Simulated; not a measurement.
# YbNb: a trial structure relaxed, part 2 of 2

Where does this trial cell of YbNb go when cell and atoms are let free?

DFT PBE, scalar-relativistic, plane waves, PAW.

### 4 Final relaxation

The end of the coarse run is made exact in the group found at a tolerance of 0.06 Å and reduced to its primitive cell.

input.yaml reads:

```yaml
crystal:
  lattice:
    - [0.0, 2.8923104194, 2.8923104194]
    - [2.8923104194, 0.0, 2.8923104194]
    - [2.8923104194, 2.8923104194, 0.0]
  atoms:
    - { symbol: Yb, position: [0.5, 0.5, 0.5] }
    - { symbol: Nb, position: [0.0, 0.0, 0.0] }
basis:
  ecutwfc: 420
kpoints:
  mp_grid: { grid: [16, 16, 16] }
hamiltonian:
  xc: pbe
scf:
  occupations: { method: gaussian, width: 0.1 }
output:
  forces: true
  stress: true
  eigenvalues: true
relax:
  adjacent_minimum: "off"
  f_tol: 0.01
  max_steps: 80
  cell: { stress_tol: 0.05 }
```

Command:

```
dft run input.yaml --threads 1 --pin off --max-ram 2048MiB --backend cpu --events-out ev --progress --plain --runs-dir out
```

Standard output (excerpt; [...] marks lines left out):

```text
Warning: RAYON_NUM_THREADS=1 ignored (pool sized by the plan → 1); use --threads N
[...]
Pseudopotentials: kind: paw
Pseudopotential: Yb, paw, valence charge 24, recommended cutoff 420 eV (normal), Yb.paw
Pseudopotential: Nb, paw, valence charge 13, recommended cutoff 420 eV (normal), Nb.paw
Functional definition: PBE
[...]
Crystal: 2 atoms, lattice volume = 48.391 Å³
Basis set: ecut = 420 eV, 941 PW (Γ), exchange–correlation on 60×60×60 points (8 copies of the dense FFT grid, shifted against one another)
Bands: 23, of which v1, the nominal top of the filled ones, is band 19 counted from 1 (18 counted from 0)
Symmetry: 48 space group operations
Space group: Fm-3m (ITA 225), of the structure as read, at distance tolerance 3.6e-5 Å
k-points: 145 of 4096
[...]
SCF iter   1: F=—  HF=-18344.505835 eV  |F-HF|=—  |Δ(HF+E_count)|=         —  Δρ=9.77e-3  dr2=5.40e-2  ethr=1.77e-3  ⟨swp⟩=5.7  Hψ=15023  notcnv=0
[...]
--- Forces (eV/Å), atoms counted from 1 ---
  atom   1  Yb     0.00000000    -0.00000000    -0.00000000
  atom   2  Nb    -0.00000000     0.00000000    -0.00000000
[...]
--- Stress (GPa, compression-positive) ---
       -0.001727       0.000000       0.000000
        0.000000      -0.001727       0.000000
        0.000000       0.000000      -0.001727
  P = ⅓ Tr σ = -0.0017 GPa (-0.017 kbar)
--- Band table (eV; the first three rows and the last of 145) ---
[... band rows left out ...]
[...]
--- Relaxed structure (3 steps of the walk, 3 accepted, 1 SCFs on fresh bases) ---
  F+E_penalty+E_count = -18344.49031716 eV   max|allowed force component| = 2.906e-29 eV/Å   (the final SCF, on the basis selected at the relaxed cell)
  cell:  # Å, volume = 48.0757 Å³
    - [3.853375099877289e-34, 2.886013728216972, 2.886013728216972]
    - [2.886013728216972, 5.6049092361851485e-34, 2.886013728216972]
    - [2.886013728216972, 2.886013728216972, 1.9426105875414434e-34]
  atoms:
    - { symbol: Yb, position: [0.5, 0.5, 0.5] }
    - { symbol: Nb, position: [-1.3005457149902164e-36, 1.3872487626622029e-36, 1.647357905645358e-36] }
```

Wall time 19 s (1 thread of Intel Xeon 6975P-C (Granite Rapids), shared host); peak memory 0.59 GiB.

Relaxation path:

```
step  energy from step 1 (eV/cell)  largest force component (eV/Å)  pressure (GPa)  volume (Å³)
   1                        0.0000                          0.0000           -0.34        48.39
   2                       -0.0003                          0.0000            0.14        47.95
   3                       -0.0004                          0.0000            0.00        48.08
   4                       -0.0003                          0.0000            0.00        48.08
```

Step 1 is the start. Step 4 repeats the geometry before it on a plane-wave basis chosen anew for that cell, so its energy need not be comparable with the rows above.

Lengths and angles in the start's conventional setting:

|  | before | after | change |
| --- | --- | --- | --- |
| a (Å) | 5.785 | 5.772 | -0.2 % |
| b (Å) | 5.785 | 5.772 | -0.2 % |
| c (Å) | 5.785 | 5.772 | -0.2 % |
| volume (Å³/atom) | 24.20 | 24.04 | -0.7 % |
| shortest distance (Å) | 2.892 | 2.886 | -0.2 % |
| space group (0.01 Å) | Fm-3m | Fm-3m | same |

The run keeps the 48 symmetry operations of the start, so it could not have lowered the symmetry.

### 5 Summary of results

This closing draws on all 2 parts. Changes of volume or cell count from the first structure of part 1.

```
                              quantity                                                                      value
symmetry at the end (tolerance 0.05 Å)                                                space group Fm-3m (No. 225)
                     conventional cell  a = 5.772 Å, b = 5.772 Å, c = 5.772 Å, α = 90.00°, β = 90.00°, γ = 90.00°
                                volume                                                              24.04 Å³/atom
              energy over the elements                                                              +1.42 eV/atom
                       gap on the mesh                                                               none (metal)
```

In words: The space group Fm-3m (No. 225) is kept, and the volume per atom grows by 18.8 % from the first guess. With a positive formation energy it can't be a ground state. No finished test with a distortion of lower symmetry is shown, so the end may be a saddle point. Spin-orbit coupling is left out for Yb. Where the f shell of Ce or Yb is open, it has no Hubbard U here, which places its levels poorly.
